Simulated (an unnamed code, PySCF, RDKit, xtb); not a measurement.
**Isomers of C2H5AlF2, a sample narrowed down**

A sample of isomers of C2H5AlF2 is drawn. Aim: find which of them has the lowest free energy at 298.15 K, then its properties. The sample is small against all isomers, and the most stable one of this formula need not be in it.

The funnel: GFN2-xTB relaxations, single points with a density functional, relaxations at r2SCAN-D4/def2-SVP, harmonic vibrations, and a last energy at a higher level. All values are calculated.

### Step 1. Drawing up candidates

Isomers were taken from a list of plausible structures; this is a sample, not all of them. That gives 3 candidates.

```csv
label,SMILES,spin
c725,[CH3][Al]([F])[CH2]F,singlet
c913,F[CH2][AlH][CH2]F,singlet
c953,[CH3][AlH][CH](F)F,singlet
```

Candidates are built by distance geometry, with a force field where one applies, in up to four conformers (letters a to d).

### Step 2. Search with GFN2-xTB

All 4 starts are relaxed the same way. One of them, c953a (taken from a list of positional isomers, embedded by distance geometry and UFF), in full:

File start.xyz:

```xyz
10
c953a
C      0.360324    -1.486551    -1.518451
C     -1.350352    -0.432159     1.302703
Al    -1.262476    -0.667221    -0.686541
F     -2.447122    -1.075146     1.750613
F     -0.221399    -0.946011     1.897413
H      1.230630    -0.936707    -1.269437
H      0.218723    -1.531866    -2.626663
H      0.455190    -2.507594    -1.109647
H     -2.466500    -0.128546    -1.599025
H     -1.457206     0.639203     1.540101
```

Started as:

```
$ xtb start.xyz --gfn 2 --opt
```

The log of the run, shortened:

```text
* xtb version 6.7.1
[...]
          :  # basis functions                  31          :
[...]
          :  # electrons                        30          :
[...]
          :  Hamiltonian                  GFN2-xTB          :
[...]
          :  net charge                          0          :
          :  unpaired electrons                  0          :
[...]
   *** convergence criteria satisfied after 12 iterations ***
[...]
   *** GEOMETRY OPTIMIZATION CONVERGED AFTER 34 ITERATIONS ***
[...]
   *** convergence criteria satisfied after 3 iterations ***
[...]
         ::                     SUMMARY                     ::
         :::::::::::::::::::::::::::::::::::::::::::::::::::::
         :: total energy             -17.337751565505 Eh    ::
         :: gradient norm              0.000586684243 Eh/a0 ::
         :: HOMO-LUMO gap              5.100974861027 eV    ::
         ::.................................................::
         :: SCC energy               -17.441300615568 Eh    ::
         :: -> isotropic ES            0.044334761366 Eh    ::
         :: -> anisotropic ES         -0.000045447269 Eh    ::
         :: -> anisotropic XC         -0.005233520496 Eh    ::
         :: -> dispersion             -0.004221042179 Eh    ::
         :: repulsion energy           0.103549050063 Eh    ::
         :: add. restraining           0.000000000000 Eh    ::
         :: total charge               0.000000000000 e     ::
         :::::::::::::::::::::::::::::::::::::::::::::::::::::
[...]
        15        2.0000           -0.3957452             -10.7688 (HOMO)
        16                         -0.2082878              -5.6678 (LUMO)
[...]
          | TOTAL ENERGY              -17.337751565505 Eh   |
          | GRADIENT NORM               0.000586684243 Eh/α |
          | HOMO-LUMO GAP               5.100974861027 eV   |
           -------------------------------------------------
[...]
```

### Step 3. What the search left

4 of the 4 relaxations converged. 4 distinct structures remain:

```csv
label,start,SMILES after,spin,energy (kcal/mol),note
c725a,drawn,[CH3][Al]([F])[CH2]F,singlet,0.0,
c953a,drawn,[CH3][AlH]1[F][CH]1[F] ‡,singlet,51.4,bonds changed
c913b,drawn,[CH2]1[F][AlH]12[CH2][F]2 ‡,singlet,54.7,bonds changed
c913a,drawn,[CH2]1[F][AlH]12[CH2][F]2 ‡,singlet,56.4,bonds changed
```

‡ marks the bonded skeleton alone, with all bonds drawn single: no Lewis structure was assigned that passes a check against the bond lengths.

### Step 4. Second filter: single points

A choice of the minima (the low ones first, few conformers of a pattern, up to a cap) and the lowest that fell apart get a single point at r2SCAN-D4/def2-SVP on the tight-binding geometry, and one at HF/STO-3G for comparison. The lowest singlets are also tried as triplets at the same geometry (label ending in t). The first, c725a:

File input.yaml:

```yaml
crystal:
  periodic: [false, false, false]
  atoms:
    - {symbol: C, position_ang: [-0.317145, 0.794585, 1.226991]}
    - {symbol: C, position_ang: [-3.438565, 0.026612, -0.213035]}
    - {symbol: Al, position_ang: [-1.712885, 1.081058, -0.144415]}
    - {symbol: F, position_ang: [-1.624032, 2.200268, -1.359149]}
    - {symbol: F, position_ang: [-3.368516, -0.784384, 0.925945]}
    - {symbol: H, position_ang: [0.309633, -0.069970, 0.992282]}
    - {symbol: H, position_ang: [-0.765263, 0.595817, 2.202964]}
    - {symbol: H, position_ang: [0.346313, 1.659164, 1.323233]}
    - {symbol: H, position_ang: [-4.374096, 0.597782, -0.115855]}
    - {symbol: H, position_ang: [-3.576528, -0.661176, -1.059655]}
basis:
  gaussian:
    orbitals: def2-SVP
hamiltonian:
  xc: r2scan
  dispersion: d4
scf:
  lower_state_search: "off"
output:
  orbitals: {seedname: orbitals}
```

Started as:

```
$ dft run input.yaml --threads 2 --pin off --max-ram 5220MiB --events-out events.jsonl --progress --plain --runs-dir runs
```

The log of the run, shortened:

```text
Warning: RAYON_NUM_THREADS=2 ignored (pool sized by the plan → 2); use --threads N
Functional definition: r2SCAN
  name "r2SCAN"
[...]
1095 factors; their error is unknown
[...]
mean field -14175.63002046 eV, -520.9447946649 hartree, gradient 5.1e-6 eV, S^2 0.000000; 0 other end points of the search recorded, 0 dependent functions left out
reference -14175.63003200 eV, -520.9447950889 hartree; 24, 24 occupied and 75, 75 virtual orbitals, 1095 factors
Total energy: -14175.66855757 eV, -520.9462108774 hartree
Checks for a lower state left out: stability, starts, cluster_reference, orbital_swaps, neighbouring_geometries, increment
```

Wall time 1.1 s (2 threads of Intel Xeon at 2.70GHz, shared host); peak memory 0.13 GiB.

Relative energies in kcal/mol, each column from its lowest structure that stays in one piece:

```csv
label,SMILES,spin,GFN2-xTB,HF/STO-3G,r2SCAN-D4/def2-SVP
c725a,[CH3][Al]([F])[CH2]F,singlet,0.0,0.0,0.0
c953a,[CH3][AlH]1[F][CH]1[F] ‡,singlet,51.4,32.0,54.6
c913b,[CH2]1[F][AlH]12[CH2][F]2 ‡,singlet,54.7,55.3,72.1
c913a,[CH2]1[F][AlH]12[CH2][F]2 ‡,singlet,56.4,57.7,74.9
c725at,[CH3][Al]([F])[CH2]F,triplet,–,–,117.8
c953at,[CH3][AlH]1[F][CH]1[F] ‡,triplet,–,–,173.6
c913bt,[CH2]1[F][AlH]12[CH2][F]2 ‡,triplet,–,–,206.0
```

‡ marks the bonded skeleton alone, with all bonds drawn single: no Lewis structure was assigned that passes a check against the bond lengths.

### Step 5. A second chance for lost patterns

Some ordinary bonding patterns rearranged or fell apart under GFN2-xTB. Their starts are relaxed at r2SCAN-D4/def2-SVP instead (label ending in r). The first, c913ar:

File input.yaml:

```yaml
crystal:
  periodic: [false, false, false]
  atoms:
    - {symbol: C, position_ang: [1.232676, -0.965531, -0.330890]}
    - {symbol: C, position_ang: [-0.504047, 1.533641, -2.036320]}
    - {symbol: Al, position_ang: [-0.024091, 0.587924, -0.348177]}
    - {symbol: F, position_ang: [0.692262, -1.956176, -1.119504]}
    - {symbol: F, position_ang: [-1.119238, 0.564491, -2.862088]}
    - {symbol: H, position_ang: [1.366497, -1.364461, 0.681363]}
    - {symbol: H, position_ang: [2.208035, -0.621537, -0.752603]}
    - {symbol: H, position_ang: [-0.609949, 1.103471, 1.073538]}
    - {symbol: H, position_ang: [-1.190382, 2.331083, -1.808304]}
    - {symbol: H, position_ang: [0.448977, 1.887111, -2.521900]}
basis:
  gaussian: {orbitals: def2-SVP}
hamiltonian: {xc: {name: r2SCAN}, dispersion: d4}
scf: {lower_state_search: "off"}
relax: {f_tol: 0.01}
output: {orbitals: {seedname: orbitals}}
```

Started as:

```
$ dft run input.yaml --threads 2 --pin off --max-ram 5220MiB --events-out events.jsonl --progress --plain --runs-dir runs
```

The log of the run, shortened:

```text
Warning: RAYON_NUM_THREADS=2 ignored (pool sized by the plan → 2); use --threads N
[...]
[... 2 set-up lines as earlier in the session ...]
[...]
1095 factors; their error is unknown
[...]
mean field -14172.20652488 eV, -520.8189835227 hartree, gradient 3.4e-6 eV, S^2 0.000000; 0 other end points of the search recorded, 0 dependent functions left out
[...]
reference -14172.20653600 eV, -520.8189839313 hartree; 24, 24 occupied and 75, 75 virtual orbitals, 1095 factors
[...]
Atom 6 at     2.200361    -0.948847    -0.010339 Å, force    -0.000486    -0.000004    -0.000125 eV/Å
Atom 7 at     0.311263     1.662124     0.879682 Å, force     0.000083    -0.000027     0.000551 eV/Å
Atom 8 at    -1.692514     1.716577    -1.794692 Å, force     0.001091    -0.000323     0.000013 eV/Å
Atom 9 at    -0.174965     2.404964    -2.344426 Å, force    -0.000321    -0.001037     0.000842 eV/Å
Dipole moment:     0.015797     0.331530     0.460909 e Å
Checks for a lower state left out: stability, starts, cluster_reference, orbital_swaps, neighbouring_geometries, increment
```

Run time: 40 s. Hardware: 2 threads of Intel Xeon at 2.70GHz, shared host; peak memory 0.15 GiB.

Energies at r2SCAN-D4/def2-SVP after that relaxation, from the lowest structure of the screen (which was not relaxed at this level):

```csv
label,SMILES,spin,energy (kcal/mol)
c913ar,F[CH2][AlH][CH2]F,singlet,73.6
```

### Step 6. Refinement at r2SCAN-D4/def2-SVP

3 candidates are relaxed at r2SCAN-D4/def2-SVP (chosen among the lowest in one piece). The first, c725a:

File input.yaml:

```yaml
crystal:
  periodic: [false, false, false]
  atoms:
    - symbol: C
      position_ang: [-0.317145, 0.794585, 1.226991]
    - symbol: C
      position_ang: [-3.438565, 0.026612, -0.213035]
    - symbol: Al
      position_ang: [-1.712885, 1.081058, -0.144415]
    - symbol: F
      position_ang: [-1.624032, 2.200268, -1.359149]
    - symbol: F
      position_ang: [-3.368516, -0.784384, 0.925945]
    - symbol: H
      position_ang: [0.309633, -0.069970, 0.992282]
    - symbol: H
      position_ang: [-0.765263, 0.595817, 2.202964]
    - symbol: H
      position_ang: [0.346313, 1.659164, 1.323233]
    - symbol: H
      position_ang: [-4.374096, 0.597782, -0.115855]
    - symbol: H
      position_ang: [-3.576528, -0.661176, -1.059655]
basis:
  gaussian:
    orbitals: def2-SVP
hamiltonian:
  xc: {name: r2SCAN}
  dispersion: d4
scf:
  lower_state_search: "off"
relax:
  f_tol: 0.003
```

Started as:

```
$ dft run input.yaml --threads 2 --pin off --max-ram 5220MiB --events-out events.jsonl --progress --plain --runs-dir runs
```

The log of the run, shortened:

```text
Warning: RAYON_NUM_THREADS=2 ignored (pool sized by the plan → 2); use --threads N
[...]
[... 2 set-up lines as earlier in the session ...]
[...]
1095 factors; their error is unknown
[...]
mean field -14175.63002026 eV, -520.9447946574 hartree, gradient 4.0e-6 eV, S^2 0.000000; 0 other end points of the search recorded, 0 dependent functions left out
[...]
reference -14175.63003180 eV, -520.9447950815 hartree; 24, 24 occupied and 75, 75 virtual orbitals, 1095 factors
[...]
Atom 6 at    -0.683341     0.165663     2.039237 Å, force     0.001060     0.001266    -0.001130 eV/Å
Atom 7 at    -0.040992     1.773594     1.607738 Å, force    -0.000581    -0.002406    -0.000276 eV/Å
Atom 8 at    -4.309199     0.755002    -0.130631 Å, force     0.000238    -0.000252     0.000117 eV/Å
Atom 9 at    -3.615872    -0.614177    -0.993628 Å, force    -0.000087     0.000035     0.000107 eV/Å
Dipole moment:     0.050085     0.004406     0.031508 e Å
Checks for a lower state left out: stability, starts, cluster_reference, orbital_swaps, neighbouring_geometries, increment
```

It took 65 s on 2 threads of Intel Xeon at 2.70GHz, shared host; peak memory 0.14 GiB.

Energy change by step (eV): 0.0000, -0.0847, -0.0910, -0.0919, -0.0924, -0.0925, -0.0926, -0.0928, -0.0930, -0.0931, -0.0932, -0.0933, -0.0932, -0.0934, -0.0935, -0.0936, -0.0937, -0.0937, -0.0934, -0.0759, -0.0938, -0.0938, -0.0873, -0.0937, -0.0939, -0.0939, -0.0928, -0.0934, -0.0939, -0.0939.

After the run. Bond lengths: C1–Al3 1.936 Å, C2–Al3 1.975 Å, Al3–F4 1.673 Å, C2–F5 1.404 Å, C1–H6 1.104 Å, C1–H7 1.102 Å, C1–H8 1.103 Å, C2–H9 1.108 Å, C2–H10 1.108 Å. Some angles: C1–Al3–C2 124.6°, C1–Al3–F4 120.1°, C2–Al3–F4 115.3°, Al3–C2–F5 108.6°, Al3–C1–H6 111.3°, Al3–C1–H7 111.5°, Al3–C1–H8 111.7°, Al3–C2–H9 113.1°, Al3–C2–H10 113.1°, F5–C2–H9 108.3°.

### Step 7. Ranking at r2SCAN-D4/def2-SVP

```csv
label,spin,r2SCAN-D4/def2-SVP (kcal/mol),"r2SCAN-D4/def2-SVP, relaxed (kcal/mol)",time
c725a,singlet,0.0,0.0,65 s
c953a,singlet,54.6,53.1,46 s
c913b,singlet,72.1,70.1,18 s
```

c725a: Bond lengths: C1–Al3 1.936 Å, C2–Al3 1.975 Å, Al3–F4 1.673 Å, C2–F5 1.404 Å, C1–H6 1.104 Å, C1–H7 1.102 Å, C1–H8 1.103 Å, C2–H9 1.108 Å, C2–H10 1.108 Å. Some angles: C1–Al3–C2 124.6°, C1–Al3–F4 120.1°, C2–Al3–F4 115.3°, Al3–C2–F5 108.6°, Al3–C1–H6 111.3°, Al3–C1–H7 111.5°, Al3–C1–H8 111.7°, Al3–C2–H9 113.1°, Al3–C2–H10 113.1°, F5–C2–H9 108.3°.

c953a: Bond lengths: C1–Al3 1.946 Å, C2–Al3 1.988 Å, Al3–F4 1.925 Å, C2–F5 1.329 Å, C1–H6 1.103 Å, C1–H7 1.104 Å, C1–H8 1.104 Å, Al3–H9 1.585 Å, C2–H10 1.103 Å. Some angles: C1–Al3–C2 116.8°, C1–Al3–F4 111.2°, C2–Al3–F4 48.8°, Al3–C2–F5 121.9°, C1–Al3–H9 126.6°, C2–Al3–H9 115.9°, F4–Al3–H9 109.4°, Al3–C1–H6 111.8°, Al3–C1–H7 111.6°, Al3–C1–H8 112.1°.

c913b: Bond lengths: C1–Al3 1.948 Å, C2–Al3 1.948 Å, C1–F4 1.518 Å, C2–F5 1.518 Å, C1–H6 1.099 Å, C1–H7 1.099 Å, Al3–H8 1.577 Å, C2–H9 1.099 Å, C2–H10 1.099 Å. Some angles: C1–Al3–C2 117.2°, Al3–C1–F4 71.2°, Al3–C2–F5 71.2°, C1–Al3–H8 121.4°, C2–Al3–H8 121.4°, Al3–C1–H6 124.1°, Al3–C1–H7 124.7°, F4–C1–H6 105.2°, F4–C1–H7 105.2°, Al3–C2–H9 124.7°.

### Step 8. Vibrations and thermal terms

The lowest few in one piece go on as finalists. Harmonic vibrations at r2SCAN-D4/def2-SVP test each finalist and give the zero-point energy and the thermal terms. The first, c725a:

File input.yaml:

```yaml
crystal:
  periodic: [false, false, false]
  atoms:
    - {symbol: C, position_ang: [-0.338395, 0.791972, 1.200936]}
    - {symbol: C, position_ang: [-3.452233, 0.052240, -0.123347]}
    - {symbol: Al, position_ang: [-1.700794, 0.965104, -0.163946]}
    - {symbol: F, position_ang: [-1.433980, 1.939508, -1.497674]}
    - {symbol: F, position_ang: [-3.525979, -0.722132, 1.045901]}
    - {symbol: H, position_ang: [0.579700, 0.332983, 0.794721]}
    - {symbol: H, position_ang: [-0.683341, 0.165663, 2.039237]}
    - {symbol: H, position_ang: [-0.040992, 1.773594, 1.607738]}
    - {symbol: H, position_ang: [-4.309199, 0.755002, -0.130631]}
    - {symbol: H, position_ang: [-3.615872, -0.614177, -0.993628]}
basis:
  gaussian: {orbitals: def2-SVP}
scf: {lower_state_search: off}
hamiltonian: {xc: {name: r2SCAN}, dispersion: d4}
phonons: {}
```

Started as:

```
$ dft run input.yaml --threads 2 --pin off --max-ram 5220MiB --events-out events.jsonl --progress --plain --runs-dir runs
```

The log of the run, shortened:

```text
Warning: RAYON_NUM_THREADS=2 ignored (pool sized by the plan → 2); use --threads N
[... 2 set-up lines as earlier in the session ...]
[...]
1095 factors; their error is unknown
[...]
mean field -14175.72400500 eV, -520.9482485327 hartree, gradient 2.7e-6 eV, S^2 0.000000; 0 other end points of the search recorded, 0 dependent functions left out
[...]
reference -14175.72401633 eV, -520.9482489492 hartree; 24, 24 occupied and 75, 75 virtual orbitals, 1095 factors
[...]
Atom 9 at    -3.615872    -0.614177    -0.993628 Å, force    -0.000085     0.000036     0.000150 eV/Å
Dipole moment:     0.050086     0.004404     0.031509 e Å
Vibrations: 35.27 48.70 89.59 189.94 194.97 269.42 523.10 545.09 663.97 670.61 718.71 869.06 1021.32 1201.31 1227.90 1255.77 1415.60 1423.71 1435.69 2995.00 3027.82 3047.43 3122.64 3143.04 cm⁻¹, zero-point energy 1.806180 eV
Checks for a lower state left out: stability, starts, cluster_reference, orbital_swaps, neighbouring_geometries, increment
```

Run time: 93 s. Hardware: 2 threads of Intel Xeon at 2.70GHz, shared host; peak memory 0.14 GiB.

### Step 9. Zero-point energy and free-energy terms

At 298.15 K and 1 atm, ideal gas, rigid rotor and harmonic oscillator:

```csv
label,SMILES,spin,point group,lowest mode (cm⁻¹),zero-point (kcal/mol),G − E (kcal/mol)
c725a,[CH3][Al]([F])[CH2]F,singlet,C1,35,41.7,20.5
c953a,[CH3][AlH]1[F][CH]1[F] ‡,singlet,C1,77,39.6,19.4
c913b,[CH2]1[F][AlH]12[CH2][F]2 ‡,singlet,C2,126,40.2,20.8
```

Chiral structures get −RT ln 2 for their mirror image.

‡ marks the bonded skeleton alone, with all bonds drawn single: no Lewis structure was assigned that passes a check against the bond lengths.

### Step 10. Energies at the top level

Single points at CCSD(T)/def2-SVP + MP2/def2-TZVPP - MP2/def2-SVP on the refined geometries decide the order.

c725a, CCSD(T)/def2-SVP:

File input.yaml:

```yaml
basis:
  gaussian: {orbitals: def2-SVP}
crystal:
  periodic: [false, false, false]
  atoms:
    - symbol: C
      position_ang: [-0.338395, 0.791972, 1.200936]
    - symbol: C
      position_ang: [-3.452233, 0.052240, -0.123347]
    - symbol: Al
      position_ang: [-1.700794, 0.965104, -0.163946]
    - symbol: F
      position_ang: [-1.433980, 1.939508, -1.497674]
    - symbol: F
      position_ang: [-3.525979, -0.722132, 1.045901]
    - symbol: H
      position_ang: [0.579700, 0.332983, 0.794721]
    - symbol: H
      position_ang: [-0.683341, 0.165663, 2.039237]
    - symbol: H
      position_ang: [-0.040992, 1.773594, 1.607738]
    - symbol: H
      position_ang: [-4.309199, 0.755002, -0.130631]
    - symbol: H
      position_ang: [-3.615872, -0.614177, -0.993628]
correlation: {method: ccsd_t, frozen_orbitals: {C: 1, H: 0, F: 1, Al: 5}}
```

Started as:

```
$ dft run input.yaml --threads 2 --pin off --max-ram 5220MiB --events-out events.jsonl --progress --plain --runs-dir runs
```

The log of the run, shortened:

```text
Warning: RAYON_NUM_THREADS=2 ignored (pool sized by the plan → 2); use --threads N
Functional definition: HF
  name "HF"
[...]
969 factors; integrals over basis functions are off by at most 1.1e-3 eV
[...]
mean field -14128.55669125 eV, -519.2148817239 hartree, gradient 5.0e-6 eV, S^2 0.000000; 0 other end points of the search recorded, 0 dependent functions left out
9 core orbitals not correlated: weight in the atoms' cores, before any rotation towards them, 1.000 or more for the frozen orbitals, at most 0.000 for the correlated occupied ones
reference -14128.55669125 eV, -519.2148817239 hartree; 15, 15 occupied and 75, 75 virtual orbitals, 969 factors
second order -19.43306452 eV of doubles, -0.00000000 eV of singles
cycle   1  -19.96979330 eV  change   -5.4e-1 eV  update   9.7e-2
[...]
cycle   9  -20.51806684 eV  change   -9.1e-6 eV  update   1.9e-5
perturbative correction -0.42189066 eV, -0.0155041957 hartree
Total energy: -14149.49664875 eV, -519.9844109683 hartree
```

Run time: 12 s. Hardware: 2 threads of Intel Xeon at 2.70GHz, shared host; peak memory 0.42 GiB.

### Step 11. c725a at MP2/def2-TZVPP

File input.yaml:

```yaml
basis:
  gaussian: {orbitals: def2-TZVPP}
crystal:
  periodic: [false, false, false]
  atoms:
    - {symbol: C, position_ang: [-0.338395, 0.791972, 1.200936]}
    - {symbol: C, position_ang: [-3.452233, 0.052240, -0.123347]}
    - {symbol: Al, position_ang: [-1.700794, 0.965104, -0.163946]}
    - {symbol: F, position_ang: [-1.433980, 1.939508, -1.497674]}
    - {symbol: F, position_ang: [-3.525979, -0.722132, 1.045901]}
    - {symbol: H, position_ang: [0.579700, 0.332983, 0.794721]}
    - {symbol: H, position_ang: [-0.683341, 0.165663, 2.039237]}
    - {symbol: H, position_ang: [-0.040992, 1.773594, 1.607738]}
    - {symbol: H, position_ang: [-4.309199, 0.755002, -0.130631]}
    - {symbol: H, position_ang: [-3.615872, -0.614177, -0.993628]}
correlation: {method: mp2, frozen_orbitals: {C: 1, H: 0, F: 1, Al: 5}}
```

Started as:

```
$ dft run input.yaml --threads 2 --pin off --max-ram 5220MiB --events-out events.jsonl --progress --plain --runs-dir runs
```

The log of the run, shortened:

```text
Warning: RAYON_NUM_THREADS=2 ignored (pool sized by the plan → 2); use --threads N
[... 2 set-up lines as earlier in the session ...]
[...]
1425 factors; integrals over basis functions are off by at most 1.0e-3 eV
[...]
mean field -14140.22956234 eV, -519.6438518241 hartree, gradient 5.1e-6 eV, S^2 0.000000; 0 other end points of the search recorded, 0 dependent functions left out
9 core orbitals not correlated: weight in the atoms' cores, before any rotation towards them, 1.000 or more for the frozen orbitals, at most 0.000 for the correlated occupied ones
reference -14140.22956234 eV, -519.6438518241 hartree; 15, 15 occupied and 212, 212 virtual orbitals, 1425 factors
second order -25.18080894 eV of doubles, -0.00000000 eV of singles
Total energy: -14165.41037128 eV, -520.5692294844 hartree
```

Run time: 6.9 s. Hardware: 2 threads of Intel Xeon at 2.70GHz, shared host; peak memory 0.52 GiB.

[end of part 1 of 2]
